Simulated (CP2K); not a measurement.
# BGeH3Cl2 (SMILES Cl[B](Cl)[GeH3]): PM3

What is the vertical singlet–triplet gap of BGeH3Cl2 at PM3? 

Program for the calculation: CP2K 2026.2.

3 further runs of the same task are left out: 3 set aside as unsound or not needed.

## (1) The structure to begin with

The species is BGeH3Cl2 (7 atoms), meant as a singlet with charge 0. SMILES: `Cl[B](Cl)[GeH3]`. The coordinates come from a PBE0-D4/def2-TZVP relaxation.

Bond lengths: Cl1–B2 1.741 Å, B2–Cl3 1.743 Å, B2–Ge4 2.068 Å, Ge4–H5 1.538 Å, Ge4–H6 1.538 Å, Ge4–H7 1.535 Å. Angles: Cl1–B2–Cl3 118.5°, Cl1–B2–Ge4 121.7°, Cl3–B2–Ge4 119.8°, B2–Ge4–H5 109.4°, B2–Ge4–H6 109.3°, B2–Ge4–H7 111.8°, H5–Ge4–H6 107.9°, H5–Ge4–H7 109.2°, H6–Ge4–H7 109.2°.

## (2) The energy at PM3

The input, molecule.inp:

```
&GLOBAL
  PROJECT_NAME molecule
  RUN_TYPE ENERGY
  PRINT_LEVEL MEDIUM
&END

&FORCE_EVAL
  METHOD QUICKSTEP
  &DFT
    CHARGE 0
    MULTIPLICITY 1
    &QS
      METHOD PM3
      EPS_DEFAULT 1.0E-10
      &SE
        &COULOMB
          CUTOFF [angstrom] 50
          RC_RANGE [angstrom] 0
        &END
        &EXCHANGE
          CUTOFF [angstrom] 50
          RC_RANGE [angstrom] 0
        &END
      &END
    &END
    &POISSON
      PERIODIC NONE
      POISSON_SOLVER ANALYTIC
    &END
    ! self-consistent field
    &SCF
      SCF_GUESS ATOMIC
      EPS_SCF 1.0E-06
      MAX_SCF 80
      ADDED_MOS 4
      &DIAGONALIZATION
        ALGORITHM STANDARD
      &END
      &MIXING
        METHOD DIRECT_P_MIXING
        ALPHA 0.4
      &END
    &END
    ! extra output
    &PRINT
      &MOMENTS
        PERIODIC F
        REFERENCE COM
        MAX_MOMENT 1
      &END
      &MO ON
        ENERGIES T
        OCCUPATION_NUMBERS T
        NDIGITS 6
        &EACH
          QS_SCF 0
        &END
        ADD_LAST NUMERIC
      &END
      &HIRSHFELD OFF
      &END
    &END
  &END
  ! structure
  &SUBSYS
    ! vacuum box
    &CELL
      ABC [angstrom] 19 19.9 19.1
      PERIODIC NONE
    &END
    &COORD
      Cl     1.749500    -1.428200     1.208700
      B      0.206400    -1.021900     0.511500
      Cl    -1.082400    -2.191800     0.604700
      Ge    -0.123100     0.798500    -0.412200
      H     -0.556200     0.560600    -1.868300
      H     -1.266100     1.534300     0.306700
      H      1.133300     1.680500    -0.396700
    &END
    &TOPOLOGY
      &CENTER_COORDINATES
      &END
    &END
  &END
&END
```

Launch:

```console
OMP_NUM_THREADS=1 cp2k.psmp molecule.inp > molecule.out
```

Standard output:

```text
CP2K| version string:                                       CP2K version 2026.2
[...]
 GLOBAL| Method name                                                        CP2K
[...]
 GLOBAL| Run type                                                         ENERGY
[...]
                             - Atoms:                                          7
[...]
                             - Spherical basis functions:                     19
[...]
 Number of electrons:                                                         24
[...]
     1 P_Mix/Diag. 0.40E+00    0.0     0.78797350       -26.9819333482 -2.70E+01
[...]
    22 DIIS/Diag.  0.31E-06    0.0     0.00000051       -30.3744366369 -3.00E-12
  *** SCF run converged in    22 steps ***
  Core-core repulsion energy [eV]:                           1066.62100917536031
  Core Hamiltonian energy [eV]:                             -1229.54097900447891
  Two-electron integral energy [eV]:                        -1327.22096984876566
  Electronic energy [eV]:                                   -1893.15146392886186
  Total energy [eV]:                                         -826.53045475350143
  Atomic reference energy [eV]:                               824.79320780579917
  Heat of formation [kcal/mol]:                               -40.06186950740201
[...]
 SE_DIPOLE| Moment [Debye]          0.20706231      -1.14174810       0.57957961
 SE_DIPOLE| Derivative [a.u.]       0.00000000       0.00000000       0.00000000
 ENERGY| Total FORCE_EVAL ( QS ) energy [hartree]            -30.374436636906196
[...]
```

Wall time 0.28 s (1 thread of Arm Neoverse V1, shared host).

## (3) The triplet, same level

The input, gas.inp:

```
&GLOBAL
  PROJECT_NAME gas
  RUN_TYPE ENERGY
  PRINT_LEVEL MEDIUM
&END GLOBAL

&FORCE_EVAL
  METHOD Quickstep
  &DFT
    MULTIPLICITY 3
    UKS T
    ! Quickstep
    &QS
      METHOD PM3
      EPS_DEFAULT 1.0E-10
      &SE
        &COULOMB
          CUTOFF [angstrom] 50
          RC_RANGE [angstrom] 0
        &END COULOMB
        &EXCHANGE
          CUTOFF [angstrom] 50
          RC_RANGE [angstrom] 0
        &END EXCHANGE
      &END SE
    &END QS
    &POISSON
      PERIODIC NONE
      POISSON_SOLVER ANALYTIC
    &END POISSON
    &SCF
      SCF_GUESS ATOMIC
      EPS_SCF 1.0E-06
      MAX_SCF 80
      ADDED_MOS 4
      &DIAGONALIZATION
        ALGORITHM STANDARD
      &END DIAGONALIZATION
      &MIXING
        METHOD DIRECT_P_MIXING
        ALPHA 0.4
      &END MIXING
    &END SCF
    &PRINT
      &MOMENTS
        PERIODIC F
        REFERENCE COM
        MAX_MOMENT 1
      &END MOMENTS
      &MO ON
        ENERGIES T
        OCCUPATION_NUMBERS T
        NDIGITS 6
        &EACH
          QS_SCF 0
        &END EACH
        ADD_LAST NUMERIC
      &END MO
      &HIRSHFELD OFF
      &END HIRSHFELD
    &END PRINT
  &END DFT
  ! atoms, cell and kinds
  &SUBSYS
    &CELL
      ABC 19 19.9 19.1
      PERIODIC NONE
    &END CELL
    &COORD
      Cl     1.749500    -1.428200     1.208700
      B      0.206400    -1.021900     0.511500
      Cl    -1.082400    -2.191800     0.604700
      Ge    -0.123100     0.798500    -0.412200
      H     -0.556200     0.560600    -1.868300
      H     -1.266100     1.534300     0.306700
      H      1.133300     1.680500    -0.396700
    &END COORD
    &TOPOLOGY
      &CENTER_COORDINATES
      &END CENTER_COORDINATES
    &END TOPOLOGY
  &END SUBSYS
&END FORCE_EVAL
```

Launch:

```console
OMP_NUM_THREADS=1 cp2k.psmp gas.inp > gas.out
```

Standard output:

```text
CP2K| version string:                                       CP2K version 2026.2
[...]
 GLOBAL| Method name                                                        CP2K
[...]
 GLOBAL| Run type                                                         ENERGY
[...]
                             - Atoms:                                          7
[...]
                             - Spherical basis functions:                     19
[...]
 Number of electrons:                                                         13
[...]
     1 P_Mix/Diag. 0.40E+00    0.0     0.41085355       -26.9819333482 -2.70E+01
[...]
    44 DIIS/Diag.  0.29E-06    0.0     0.00000060       -30.2900310100  3.05E-12
  *** SCF run converged in    44 steps ***
  Core-core repulsion energy [eV]:                           1066.62100917536031
  Core Hamiltonian energy [eV]:                             -1212.08317064006997
  Two-electron integral energy [eV]:                        -1357.54299875324818
  Electronic energy [eV]:                                   -1890.85467001669394
  Total energy [eV]:                                         -824.23366084133352
  Atomic reference energy [eV]:                               824.79320780579917
  Heat of formation [kcal/mol]:                                12.90346056059131
[...]
 SE_DIPOLE| Moment [Debye]          0.06663418      -0.44811014       0.22220646
 SE_DIPOLE| Derivative [a.u.]       0.00000000       0.00000000       0.00000000
 ENERGY| Total FORCE_EVAL ( QS ) energy [hartree]            -30.290031010045201
[...]
```

It took 0.36 s on 1 thread of Arm Neoverse V1, shared host.

## (4) Summary of results

At PM3:

| quantity | value |
| --- | --- |
| singlet: total energy | -30.37444 Eh |
| singlet: dipole moment | 1.30 D |
| singlet: HOMO energy | -10.74 eV |
| singlet: LUMO energy | -1.53 eV |
| singlet: HOMO–LUMO gap | 9.21 eV |
| singlet: heat of formation | -40.1 kcal/mol |
| triplet: total energy | -30.29003 Eh |
| triplet: dipole moment | 0.50 D |
| triplet: HOMO energy (highest over α and β) | -8.97 eV |
| triplet: LUMO energy (lowest over α and β) | -4.24 eV |
| triplet: heat of formation | 12.9 kcal/mol |
| vertical energy of the triplet above the singlet | 2.297 eV |

In words: At this shape the triplet lies 2.30 eV (222 kJ/mol) above the singlet.
